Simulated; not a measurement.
**Na2FeO3: one candidate of a structure search**

The task: take a trial cell of Na2FeO3 to zero force and stress.

Computed with an electronic-structure code (DFT PBE, scalar-relativistic, plane waves, PAW, unless a step's input says otherwise).

1 further run of the same task is left out (it didn't finish).

### Step 1. The system as given

Symmetry: I4/mmm, No. 139, tetragonal system. The conventional cell has a = 4.595 Å, b = 4.595 Å, c = 8.232 Å, α = 90.00°, β = 90.00°, γ = 90.00°. Na (site symmetry -4m2) is surrounded by 2 O at 2.06 Å. Fe (site symmetry 4/mmm) is surrounded by 4 O at 2.30 Å. Around O (site symmetry mmm) lie 2 Na at 2.06 Å and 2 Fe at 2.30 Å. Around O (site symmetry 4/mmm) lie 4 O at 2.30 Å.

Structure file:

```cif
data_structure
_symmetry_space_group_name_H-M 'P 1'
_symmetry_Int_Tables_number 1
_cell_length_a 5.2439
_cell_length_b 5.2439
_cell_length_c 5.2439
_cell_angle_alpha 128.029
_cell_angle_beta 128.029
_cell_angle_gamma 76.579
_cell_volume 86.91
loop_
_atom_site_label
_atom_site_type_symbol
_atom_site_fract_x
_atom_site_fract_y
_atom_site_fract_z
_atom_site_occupancy
Na1 Na 0.75000 0.25000 0.50000 1
Na2 Na 0.25000 0.75000 0.50000 1
Fe1 Fe 0.00000 0.00000 0.00000 1
O1 O 0.50000 0.00000 0.50000 1
O2 O 0.00000 0.50000 0.50000 1
O3 O 0.50000 0.50000 0.00000 1
```

Recipe of the guess: random cell by space group and Wyckoff sites (I4/mmm, No. 139). Lengths come from tabulated atomic sizes and are only a guess.

### Step 2. The guess as it stands, on a coarse mesh

input.yaml

```yaml
crystal:
  lattice:
    - [-2.29760661, 2.29760661, 4.11590796]
    - [2.29760661, -2.29760661, 4.11590796]
    - [2.29760661, 2.29760661, -4.11590796]
  atoms:
    - { symbol: Na, position: [0.75, 0.25, 0.5] }
    - { symbol: Na, position: [0.25, 0.75, 0.5] }
    - { symbol: Fe, position: [0.0, 0.0, 0.0], spin: 4.0 }
    - { symbol: O, position: [0.5, 0.0, 0.5] }
    - { symbol: O, position: [0.0, 0.5, 0.5] }
    - { symbol: O, position: [0.5, 0.5, 0.0] }
basis:
  ecutwfc: 420
kpoints:
  mp_grid: { grid: [6, 6, 6] }
hamiltonian:
  xc: pbe
scf:
  occupations: { method: gaussian, width: 0.1 }
  lower_state_search: "off"
output:
  forces: true
  stress: true
  eigenvalues: true
  populations: true
magnetization:
  spin_polarized: true
```

The run is started by

```sh
$ dft run input.yaml --threads 1 --pin off --max-ram 2560MiB --backend cpu --events-out ev --progress --plain --runs-dir out
```

Output, cut to the lines that bear on the results:

```text
[...]
SCF converged after 22 iterations
Magnetization: 4.0375 μB (28.0188 up, 23.9812 down)
Absolute magnetization: 4.1513 μB (∫|ρ↑−ρ↓|, with the PAW one-centre terms)
Spin contamination: 0.0404 ħ² per cell (⟨S²⟩ above its minimum at these occupations)
Per-site moments (μB) at R_I (Å): [(-0.0008787430785399407, 0.8489060167500001), (-0.0008787430785399089, 0.8489060167500001), (3.3254692195919517, 0.9477627266249999), (0.19039229714530417, 0.8489060167500001), (0.19039229714530423, 0.8489060167500001), (0.11176512920736716, 0.9477627266249999)]
Free energy (F): -9148.577677 eV
[...]
E sigma→0 (E₀):  -9148.570348 eV
Entropy (-TS):   -0.014660 eV (-2.443 meV/atom)
Fermi energy:    5.270822 eV
[...]
--- Forces (eV/Å), atoms counted from 1 ---
  atom   1  Na    -0.00000000    -0.00000000     0.00000000
  atom   2  Na     0.00000000    -0.00000000     0.00000000
  atom   3  Fe    -0.00000000     0.00000000    -0.00000000
  atom   4  O      0.00000000     0.00000000    -0.00000000
  atom   5  O      0.00000000     0.00000000     0.00000000
  atom   6  O      0.00000000     0.00000000     0.00000000
[...]
--- Stress (GPa, compression-positive) ---
      -12.039920      -0.000000       0.000000
       -0.000000     -12.039920      -0.000000
        0.000000      -0.000000      13.208384
  P = ⅓ Tr σ = -3.6238 GPa (-36.238 kbar)
--- Band table (eV; the first three rows and the last of 60) ---
[...]
--- Löwdin populations: 6 sites ---
  site symbol       q [e]    m [muB]
     0     Na      8.3121    -0.0157
     1     Na      8.3121    -0.0157
     2     Fe     14.9903     3.4968
     3      O      6.8253     0.2290
     4      O      6.8253     0.2290
     5      O      6.5126     0.1178
  spilling = 0.004275 (of n_electrons = 52.000000)
```

It took 20 s on 1 thread of Intel Xeon Platinum 8259CL at 2.50GHz (Skylake/Cascade Lake), shared host; peak memory 0.49 GiB.

Site by site:

```tsv
atom	moment in the atom's sphere (μB)	Löwdin electrons
Na1	0.00	8.31
Na2	0.00	8.31
Fe3	3.33	14.99
O4	0.19	6.83
O5	0.19	6.83
O6	0.11	6.51
```

The Löwdin counts miss 0.22 of the 52 electrons, which the atomic orbitals do not span, so they are no charges.

The probe gives pressure -3.6 GPa, largest force 0.00 eV/Å, gap on this mesh none (metal). A cheap, loose relaxation comes first.

### Step 3. A loose first relaxation

Edit input.yaml of step 2 so:

```diff
@@ -28 +28,6 @@
   spin_polarized: true
+relax:
+  adjacent_minimum: "off"
+  f_tol: 0.04
+  max_steps: 70
+  cell: { stress_tol: 0.4 }
```

The run is started by

```sh
$ dft run input.yaml --threads 1 --pin off --max-ram 2560MiB --backend cpu --events-out ev --progress --plain --runs-dir out
```

Output:

```text
Warning: RAYON_NUM_THREADS=1 ignored (pool sized by the plan → 1); use --threads N
Engine: dft, x86_64-unknown-linux-gnu
Pseudopotentials: kind: paw
Pseudopotential: Na, paw, valence charge 9, recommended cutoff 420 eV (normal), Na.paw
Pseudopotential: Fe, paw, valence charge 16, recommended cutoff 420 eV (normal), Fe.paw
Pseudopotential: O, paw, valence charge 6, recommended cutoff 420 eV (normal), O.paw
Functional definition: PBE
  parameter kappa = 0.804
  parameter beta = 0.06672455060314922
  exchange = pbe_x(kappa = kappa, mu = beta*pi^2/3)
  correlation = pbe_c(beta = beta)
Crystal: 6 atoms, lattice volume = 86.911 Å³
Basis set: ecut = 420 eV, 1685 PW (Γ), exchange–correlation on 72×72×72 points (8 copies of the dense FFT grid, shifted against one another)
Bands: 34, of which v1, the nominal top of the filled ones, is band 26 counted from 1 (25 counted from 0)
Symmetry: 16 space group operations
Space group: I4/mmm (ITA 139), of the structure as read, at distance tolerance 4.4e-5 Å
Magnetic group: BNS 139.531 (UNI 1191), of the structure as read, at distance tolerance 4.4e-5 Å
k-points: 30 of 216
Non-local potential: Na, projectors of the file, l = 0: 3, l = 1: 2, l = 2: 1
Non-local potential: Fe, projectors of the file, l = 0: 3, l = 1: 2, l = 2: 3, l = 3: 1
Non-local potential: O, projectors of the file, l = 0: 2, l = 1: 2, l = 2: 1
PAW form: soft (Blöchl's): semilocal exchange-correlation on the pseudo side does not see the compensation charge
PAW one-centre angular grid: Na, 110 points (default); XC on 64 Gauss nodes
PAW one-centre angular grid: Fe, 590 points (default); XC on 64 Gauss nodes
PAW one-centre angular grid: O, 110 points (default); XC on 64 Gauss nodes
Initial density: superposition of atomic densities (chi_scale 0.1, normalization cell, long waves kept (reshape's long-wave potential 0.03 eV rms))
Starting moments: Σ|m| = 4 μB on 1 of 6 sites
Initial wavefunctions: pseudopotential atomic-orbital guess
Functional: x = pbe(κ = 0.804, μ = 0.2195149727645171), c = pbe(β = 0.06672455060314922)
SCF iter   1: F=—  HF=-9170.375513 eV  |F-HF|=—  |Δ(HF+E_count)|=         —  Δρ=3.67e-1 (↑1.44e-1 ↓3.67e-1)  dr2=2.48e2  dr2_m=1.76e1  M=0.208 μB ∫|m|=0.304 μB  β_m=0.30  ethr=3.10e-3  ⟨swp⟩=6.0  Hψ=7615  notcnv=0
preconditioner: auto → Kerker (q_TF=auto, 2.504 Å⁻¹)  [metal: Δε(μ)=0.074 eV  Ē_g=10.006 eV  σ=0.100 eV  W_gap=0.37  n_scr=22 (ndim 8)  ℏωp=21.1 eV  f_vac=0.000  D(μ)=1.42/eV (n_scr^D=10)]
spin=Collinear: Kerker preconditioning applied to the charge; magnetization (m = ρ↑ − ρ↓) channel mixes plain (no charge-response kernel on spin).
SCF iter   2: F=—  HF=-9162.432465 eV  |F-HF|=—  |Δ(HF+E_count)|=    7.94e0  Δρ=2.65e-1 (↑2.65e-1 ↓1.53e-1)  dr2=1.46e2  dr2_m=3.50e0  M=2.582 μB ∫|m|=2.946 μB  β_m=0.30  ethr=3.10e-3  ⟨swp⟩=4.0  Hψ=5810  notcnv=0  defer=134
preconditioner: auto → Resta (q_TF=auto, 2.504 Å⁻¹)  ε∞=5.2  [insulator: Δε(μ)=0.149 eV  Ē_g=10.329 eV  σ=0.100 eV  W_gap=0.68  n_scr=22 (ndim 8)  ℏωp=21.1 eV  f_vac=0.000  D(μ)=1.75/eV (n_scr^D=10)  ε∞_Penn≈5.2]
spin=Collinear: Resta preconditioning applied to the charge; magnetization (m = ρ↑ − ρ↓) channel mixes plain (no charge-response kernel on spin).
SCF iter   3: F=—  HF=-9149.615962 eV  |F-HF|=—  |Δ(HF+E_count)|=    1.28e1  Δρ=5.83e-2 (↑4.81e-2 ↓5.83e-2)  dr2=7.15e0  dr2_m=2.55e-1  M=3.734 μB ∫|m|=3.864 μB  β_m=0.30  ethr=3.10e-3  ⟨swp⟩=3.9  Hψ=5313  notcnv=0  defer=105
SCF iter   4: F=—  HF=-9148.792428 eV  |F-HF|=—  |Δ(HF+E_count)|=   8.24e-1  Δρ=3.96e-2 (↑2.38e-2 ↓3.96e-2)  dr2=1.84e0  dr2_m=2.31e-1  M=3.985 μB ∫|m|=4.108 μB  β_m=0.30  ethr=3.10e-3  ⟨swp⟩=2.1  Hψ=3359  notcnv=0  defer=126
Mixer restart at iter 4: flushing history
spin-set hold released at iteration 4 (the charge has settled, or the pull on large starting moments outlasts its swing): the magnetisation degrees of freedom join the quasi-Newton model from the next iteration; the mixer history was flushed
SCF iter   5: F=—  HF=-9148.976812 eV  |F-HF|=—  |Δ(HF+E_count)|=   1.84e-1  Δρ=8.92e-2 (↑3.57e-2 ↓8.92e-2)  dr2=1.23e1  dr2_m=1.32e0  M=2.750 μB ∫|m|=3.030 μB  β_m=0.15  ethr=3.10e-3  ⟨swp⟩=2.0  Hψ=2925  notcnv=0  defer=130  recentre
SCF iter   6: F=—  HF=-9148.748630 eV  |F-HF|=—  |Δ(HF+E_count)|=   2.28e-1  Δρ=3.96e-2 (↑2.07e-2 ↓3.96e-2)  dr2=2.10e0  dr2_m=2.22e-1  M=4.035 μB ∫|m|=4.166 μB  β_m=0.02  ethr=3.10e-3  ⟨swp⟩=2.0  Hψ=2946  notcnv=0  defer=127
SCF iter   7: F=—  HF=-9148.662390 eV  |F-HF|=—  |Δ(HF+E_count)|=   8.62e-2  Δρ=3.14e-2 (↑1.76e-2 ↓3.14e-2)  dr2=1.17e0  dr2_m=1.65e-1  M=4.007 μB ∫|m|=4.125 μB  β_m=0.05  ethr=3.10e-3  ⟨swp⟩=1.7  Hψ=2526  notcnv=0  defer=126
SCF iter   8: F=—  HF=-9148.666597 eV  |F-HF|=—  |Δ(HF+E_count)|=   4.21e-3  Δρ=4.85e-2 (↑2.15e-2 ↓4.85e-2)  dr2=3.74e0  dr2_m=3.94e-1  M=3.252 μB ∫|m|=3.463 μB  β_m=0.05  ethr=2.26e-3  ⟨swp⟩=2.0  Hψ=2434  notcnv=0  defer=130  recentre
SCF iter   9: F=—  HF=-9148.606767 eV  |F-HF|=—  |Δ(HF+E_count)|=   5.98e-2  Δρ=2.46e-2 (↑1.19e-2 ↓2.46e-2)  dr2=8.55e-1  dr2_m=1.04e-1  M=4.042 μB ∫|m|=4.165 μB  β_m=0.10  ethr=2.26e-3  ⟨swp⟩=2.0  Hψ=2691  notcnv=0  defer=130
SCF iter  10: F=—  HF=-9148.583668 eV  |F-HF|=—  |Δ(HF+E_count)|=   2.31e-2  Δρ=1.52e-2 (↑6.72e-3 ↓1.52e-2)  dr2=4.17e-1  dr2_m=3.42e-2  M=4.027 μB ∫|m|=4.156 μB  β_m=0.16  ethr=1.64e-3  ⟨swp⟩=2.4  Hψ=2674  notcnv=0  defer=132
SCF iter  11: F=—  HF=-9148.574417 eV  |F-HF|=—  |Δ(HF+E_count)|=   9.25e-3  Δρ=1.14e-2 (↑5.73e-3 ↓1.14e-2)  dr2=2.40e-1  dr2_m=2.02e-2  M=4.023 μB ∫|m|=4.149 μB  β_m=0.19  ethr=8.02e-4  ⟨swp⟩=1.0  Hψ=2399  notcnv=0  defer=132
SCF iter  12: F=—  HF=-9148.566360 eV  |F-HF|=—  |Δ(HF+E_count)|=   8.06e-3  Δρ=4.91e-3 (↑3.66e-3 ↓4.91e-3)  dr2=2.44e-2  dr2_m=8.30e-3  M=4.005 μB ∫|m|=4.124 μB  β_m=0.60  ethr=4.61e-4  ⟨swp⟩=1.0  Hψ=1962  notcnv=0  defer=132
SCF iter  13: F=—  HF=-9148.572052 eV  |F-HF|=—  |Δ(HF+E_count)|=   5.69e-3  Δρ=5.35e-3 (↑2.26e-3 ↓5.35e-3)  dr2=1.21e-2  dr2_m=9.18e-3  M=4.010 μB ∫|m|=4.125 μB  β_m=0.80  ethr=4.70e-5  ⟨swp⟩=1.1  Hψ=1969  notcnv=0  defer=132
SCF iter  14: F=—  HF=-9148.578092 eV  |F-HF|=—  |Δ(HF+E_count)|=   6.04e-3  Δρ=5.14e-3 (↑9.81e-4 ↓5.14e-3)  dr2=2.55e-2  dr2_m=4.96e-3  M=4.031 μB ∫|m|=4.145 μB  β_m=0.70  ethr=2.33e-5  ⟨swp⟩=2.0  Hψ=2717  notcnv=0  defer=133
SCF iter  15: F=—  HF=-9148.577200 eV  |F-HF|=—  |Δ(HF+E_count)|=   8.92e-4  Δρ=1.43e-3 (↑1.09e-3 ↓1.43e-3)  dr2=8.09e-4  dr2_m=8.58e-4  M=4.044 μB ∫|m|=4.159 μB  β_m=0.63  ethr=2.33e-5  ⟨swp⟩=2.1  Hψ=2903  notcnv=0  defer=133
SCF iter  16: F=—  HF=-9148.577536 eV  |F-HF|=—  |Δ(HF+E_count)|=   3.36e-4  Δρ=8.08e-4 (↑2.48e-4 ↓8.08e-4)  dr2=4.60e-4  dr2_m=1.62e-4  M=4.039 μB ∫|m|=4.154 μB  β_m=0.72  ethr=1.56e-6  ⟨swp⟩=2.0  Hψ=3198  notcnv=0  defer=133
SCF iter  17: F=—  HF=-9148.577567 eV  |F-HF|=—  |Δ(HF+E_count)|=   3.08e-5  Δρ=4.10e-4 (↑1.06e-4 ↓4.10e-4)  dr2=1.96e-4  dr2_m=2.89e-5  M=4.037 μB ∫|m|=4.151 μB  β_m=0.69  ethr=8.84e-7  ⟨swp⟩=1.8  Hψ=2240  notcnv=0  defer=133
SCF iter  18: F=—  HF=-9148.577562 eV  |F-HF|=—  |Δ(HF+E_count)|=   5.24e-6  Δρ=9.25e-5 (↑4.93e-5 ↓9.25e-5)  dr2=1.19e-5  dr2_m=1.82e-6  M=4.037 μB ∫|m|=4.151 μB  β_m=0.73  ethr=3.76e-7  ⟨swp⟩=1.6  Hψ=1980  notcnv=0  defer=133
SCF iter  19: F=—  HF=-9148.577677 eV  |F-HF|=—  |Δ(HF+E_count)|=   1.15e-4  Δρ=4.09e-5 (↑2.43e-5 ↓4.09e-5)  dr2=2.07e-6  dr2_m=4.19e-7  M=4.038 μB ∫|m|=4.151 μB  β_m=0.84  ethr=2.28e-8  ⟨swp⟩=2.0  Hψ=2807  notcnv=0  defer=133
SCF iter  20: F=—  HF=-9148.577677 eV  |F-HF|=—  |Δ(HF+E_count)|=   4.24e-7  Δρ=2.13e-5 (↑9.27e-6 ↓2.13e-5)  dr2=8.21e-7  dr2_m=5.27e-8  M=4.037 μB ∫|m|=4.151 μB  β_m=0.78  ethr=3.98e-9  ⟨swp⟩=2.1  Hψ=2512  notcnv=0  defer=133
SCF iter  21: F=—  HF=-9148.577677 eV  |F-HF|=—  |Δ(HF+E_count)|=   1.61e-8  Δρ=6.41e-6 (↑5.61e-6 ↓6.41e-6)  dr2=1.29e-7  dr2_m=1.83e-9  M=4.038 μB ∫|m|=4.151 μB  β_m=0.71  ethr=1.58e-9  ⟨swp⟩=1.1  Hψ=1913  notcnv=0  defer=133
SCF iter  22: F=-9148.577677 eV  HF=-9148.577677 eV  |F-HF|=4.77e-10  |Δ(HF+E_count)|=   6.70e-9  Δρ=1.76e-6 (↑1.12e-6 ↓1.76e-6)  dr2=5.27e-9  dr2_m=6.58e-10  M=4.038 μB ∫|m|=4.151 μB  ethr=1.92e-10  ⟨swp⟩=8.9  Hψ=7395  notcnv=0
SCF 1 converged in 22 iterations: F = -9148.577677 eV  dr2 = 5.27e-9
relax step   1: F+E_penalty+E_count = -9148.57767728 eV  Δ(F+E_penalty+E_count) = +0.000e0 eV  max|allowed force component| = 3.614e-19 eV/Å  Δτ_max = 0.0000 Å  P = -3.624 GPa  Ω = 86.911 Å³  (22 SCF iters, dr2 threshold 1.00e-7 eV, accepted)
[... from here on, the SCF cycles and remarks between the steps are left out ...]
relax step   2: F+E_penalty+E_count = -9149.22370657 eV  Δ(F+E_penalty+E_count) = -6.460e-1 eV  max|allowed force component| = 5.782e-19 eV/Å  Δτ_max = 0.0000 Å  P = -1.205 GPa  Ω = 80.441 Å³  energy of the carried Pulay correction = +1.717e-2 eV  (14 SCF iters, dr2 threshold 6.00e-7 eV, accepted)
relax step   3: F+E_penalty+E_count = -9149.49538375 eV  Δ(F+E_penalty+E_count) = -2.717e-1 eV  max|allowed force component| = 1.590e-18 eV/Å  Δτ_max = 0.0000 Å  P = +1.515 GPa  Ω = 75.130 Å³  energy of the carried Pulay correction = +3.187e-2 eV  (17 SCF iters, dr2 threshold 6.00e-7 eV, accepted)
relax step   4: F+E_penalty+E_count = -9149.49754653 eV  Δ(F+E_penalty+E_count) = -2.163e-3 eV  max|allowed force component| = 2.024e-18 eV/Å  Δτ_max = 0.0000 Å  P = -0.388 GPa  Ω = 76.870 Å³  energy of the carried Pulay correction = +2.616e-2 eV  (15 SCF iters, dr2 threshold 6.00e-7 eV, accepted)
relax step   5: F+E_penalty+E_count = -9149.49951858 eV  Δ(F+E_penalty+E_count) = -1.972e-3 eV  max|allowed force component| = 9.396e-19 eV/Å  Δτ_max = 0.0000 Å  P = +0.003 GPa  Ω = 76.455 Å³  energy of the carried Pulay correction = +2.741e-2 eV  (9 SCF iters, dr2 threshold 6.00e-7 eV, accepted)
relax step   6: F+E_penalty+E_count = -9149.50196565 eV  Δ(F+E_penalty+E_count) = -2.447e-3 eV  max|allowed force component| = 9.396e-19 eV/Å  Δτ_max = 0.0000 Å  P = -0.006 GPa  Ω = 76.455 Å³  stress off target by 5.50e-1 GPa  SCF on the basis re-selected at this cell (its energy is not comparable with the rows above)  (10 SCF iters)
relax step   7: F+E_penalty+E_count = -9149.50245625 eV  Δ(F+E_penalty+E_count) = -4.906e-4 eV  max|allowed force component| = 1.590e-18 eV/Å  Δτ_max = 0.0000 Å  P = +0.012 GPa  Ω = 76.445 Å³  energy of the carried Pulay correction = -8.801e-5 eV  (8 SCF iters, dr2 threshold 6.00e-7 eV, accepted)
relax step   8: F+E_penalty+E_count = -9149.50270915 eV  Δ(F+E_penalty+E_count) = -2.529e-4 eV  max|allowed force component| = 2.313e-18 eV/Å  Δτ_max = 0.0000 Å  P = +0.014 GPa  Ω = 76.445 Å³  stress off target by 2.83e-2 GPa  SCF on the basis re-selected at this cell (its energy is not comparable with the rows above)  (6 SCF iters)
basis re-selected at this cell: Δ(F+E_penalty+E_count) = -2.529e-4 eV, ΔP = +0.002 GPa vs the last step (what re-selecting the basis moved, of the pressure what is left beyond the Pulay correction that the steps carried, after the strain that the cell walked since its last selection, with what the two solves' SCF thresholds leave and, on support functions, any second-order correction that the steps lacked; it is no measure of the basis error at this ecutwfc). This SCF's stress stands 2.83e-2 GPa from its target on what of the cell is left free (relax.cell.stress_tol is 4.00e-1 GPa) and its largest allowed force component is 2.31e-18 eV/Å (relax.f_tol is 4.00e-2 eV/Å): within both
SCF converged after 6 iterations
Magnetization: 3.5285 μB (27.7643 up, 24.2357 down)
Absolute magnetization: 3.8151 μB (∫|ρ↑−ρ↓|, with the PAW one-centre terms)
Spin contamination: 0.0779 ħ² per cell (⟨S²⟩ above its minimum at these occupations)
Per-site moments (μB) at R_I (Å): [(-0.007125668440028482, 0.9122089615581427), (-0.007125668440028569, 0.9122089615581427), (2.814090973978274, 0.8574683816803008), (0.17795214454736646, 0.8574683816803008), (0.17795214454736624, 0.8574683816803008), (0.20862647706793644, 0.857468381680301)]
Free energy (F): -9149.502709 eV
Harris-Foulkes:  -9149.502709 eV  (|F-HF|=1.42e-9)
Internal energy: -9149.477920 eV  (E = F + TS)
E sigma→0 (E₀):  -9149.490314 eV
Entropy (-TS):   -0.024790 eV (-4.132 meV/atom)
Fermi energy:    7.338853 eV
--- Per-component energies (eV) ---
  E_band       = -799.298573
  E_kinetic    = 1100.557125
  E_local      = -6386.183780  (includes V_loc(G=0)·N_el)
  E_nonlocal   = 602.343366
  E_hartree    = 2448.869092
  E_xc         = -412.529674
  E_vxc        = -528.090325  (∫ρ·V_xc dr)
  E_paw        = -2366.275013  (= ΣΔE_a)
  E_vpaw       = -485.669851  (= ΣTr[D̂ρ^β])
  E_aug_tail   = 0.007326  (compensation charges beyond the density's cutoff)
  E_ewald      = -4136.266362
  E_smearing   = -0.024790  (= −TS)
  E_closure    = -0.000000  (closes the sum)
  Σ components = -9149.502709   (vs F -9149.502709, Δ=0.00e0)
--- Forces (eV/Å), atoms counted from 1 ---
  atom   1  Na    -0.00000000     0.00000000     0.00000000
  atom   2  Na     0.00000000    -0.00000000     0.00000000
  atom   3  Fe    -0.00000000     0.00000000     0.00000000
  atom   4  O      0.00000000     0.00000000     0.00000000
  atom   5  O      0.00000000     0.00000000     0.00000000
  atom   6  O      0.00000000     0.00000000    -0.00000000
  max |Σ_I F_I| component: 1.73e-18 eV/Å
--- Stress (GPa, compression-positive) ---
        0.007521       0.000000       0.000000
        0.000000       0.007521       0.000000
        0.000000       0.000000       0.028298
  P = ⅓ Tr σ = 0.0144 GPa (0.144 kbar)
--- Band table (eV; the first three rows and the last of 60) ---
  k-point 0 ↑: bands = ["-82.0076", "-48.2927", "-48.2927", "-47.5702", "-45.1711", "-45.1422", "-17.2317", "-17.2317", "-17.0778", "-17.0778", "-16.9902", "-16.9879", "-12.4878", "-10.6822", "-8.4112", "1.0187", "1.0187", "2.5358", "3.6830", "3.6830", "3.9294", "4.0407", "4.2144", "4.2144", "4.2396", "4.8384", "5.9232", "7.0563", "8.8397", "8.8397", "11.8825", "13.7370", "14.0813", "14.0813"]
[... 3 lines left out ...]
--- Relaxed structure (6 steps of the walk, 6 accepted, 2 SCFs on fresh bases) ---
  F+E_penalty+E_count = -9149.50270915 eV   max|allowed force component| = 2.313e-18 eV/Å   (the final SCF, on the basis selected at the relaxed cell)
  cell:  # Å, volume = 76.4449 Å³
    - [-2.078711228315881, 2.078711228315881, 4.422831328766753]
    - [2.078711228315881, -2.078711228315881, 4.422831328766753]
    - [2.078711228315881, 2.078711228315881, -4.422831328766753]
  atoms:
    - { symbol: Na, position: [0.7499999999999999, 0.24999999999999997, 0.49999999999999994] }
    - { symbol: Na, position: [0.24999999999999997, 0.7499999999999999, 0.49999999999999994] }
    - { symbol: Fe, position: [3.1003894515226673e-35, 1.6686205456219644e-34, 1.3547615276826772e-34] }
    - { symbol: O, position: [0.49999999999999994, 8.533319292665225e-35, 0.49999999999999994] }
    - { symbol: O, position: [1.169341667786984e-34, 0.49999999999999994, 0.49999999999999994] }
    - { symbol: O, position: [0.49999999999999994, 0.49999999999999994, 5.349615221771941e-36] }
--- Löwdin populations: 6 sites ---
  site symbol       q [e]    m [muB]
     0     Na      8.3325    -0.0404
     1     Na      8.3325    -0.0404
     2     Fe     15.1424     2.9845
     3      O      6.7301     0.2131
     4      O      6.7301     0.2131
     5      O      6.4896     0.2244
  spilling = 0.004668 (of n_electrons = 52.000000)
```

It took 1.9 min on 1 thread of Intel Xeon Platinum 8259CL at 2.50GHz (Skylake/Cascade Lake), shared host; peak memory 0.52 GiB.

Relaxation path:

| step | energy from step 1 (eV/cell) | largest force component (eV/Å) | pressure (GPa) | volume (Å³) |
| --- | --- | --- | --- | --- |
| 1 | 0.0000 | 0.0000 | -3.62 | 86.91 |
| 2 | -0.6460 | 0.0000 | -1.21 | 80.44 |
| 3 | -0.9177 | 0.0000 | 1.52 | 75.13 |
| 4 | -0.9199 | 0.0000 | -0.39 | 76.87 |
| 5 | -0.9218 | 0.0000 | 0.00 | 76.45 |
| 6 | -0.9243 | 0.0000 | -0.01 | 76.45 |
| 7 | -0.9248 | 0.0000 | 0.01 | 76.44 |
| 8 | -0.9250 | 0.0000 | 0.01 | 76.44 |

Step 1 is the start. Steps 6, 8 each repeat the geometry before them on a plane-wave basis chosen anew, so the energy can jump there without any move.

Lengths and angles in the start's conventional setting:

|  | before | after | change |
| --- | --- | --- | --- |
| a (Å) | 4.595 | 4.157 | -9.5 % |
| b (Å) | 4.595 | 4.157 | -9.5 % |
| c (Å) | 8.232 | 8.846 | +7.5 % |
| volume (Å³/atom) | 14.49 | 12.74 | -12.0 % |
| shortest distance (Å) | 2.058 | 2.079 | +1.0 % |
| space group (0.01 Å) | I4/mmm | I4/mmm | same |

The run keeps the 16 symmetry operations of the start, so it could not have lowered the symmetry.

Site by site:

```tsv
atom	moment in the atom's sphere (μB)	Löwdin electrons
Na1	-0.01	8.33
Na2	-0.01	8.33
Fe3	2.81	15.14
O4	0.18	6.73
O5	0.18	6.73
O6	0.21	6.49
```

The Löwdin counts miss 0.24 of the 52 electrons, which the atomic orbitals do not span, so they are no charges.

[end of part 1 of 2]
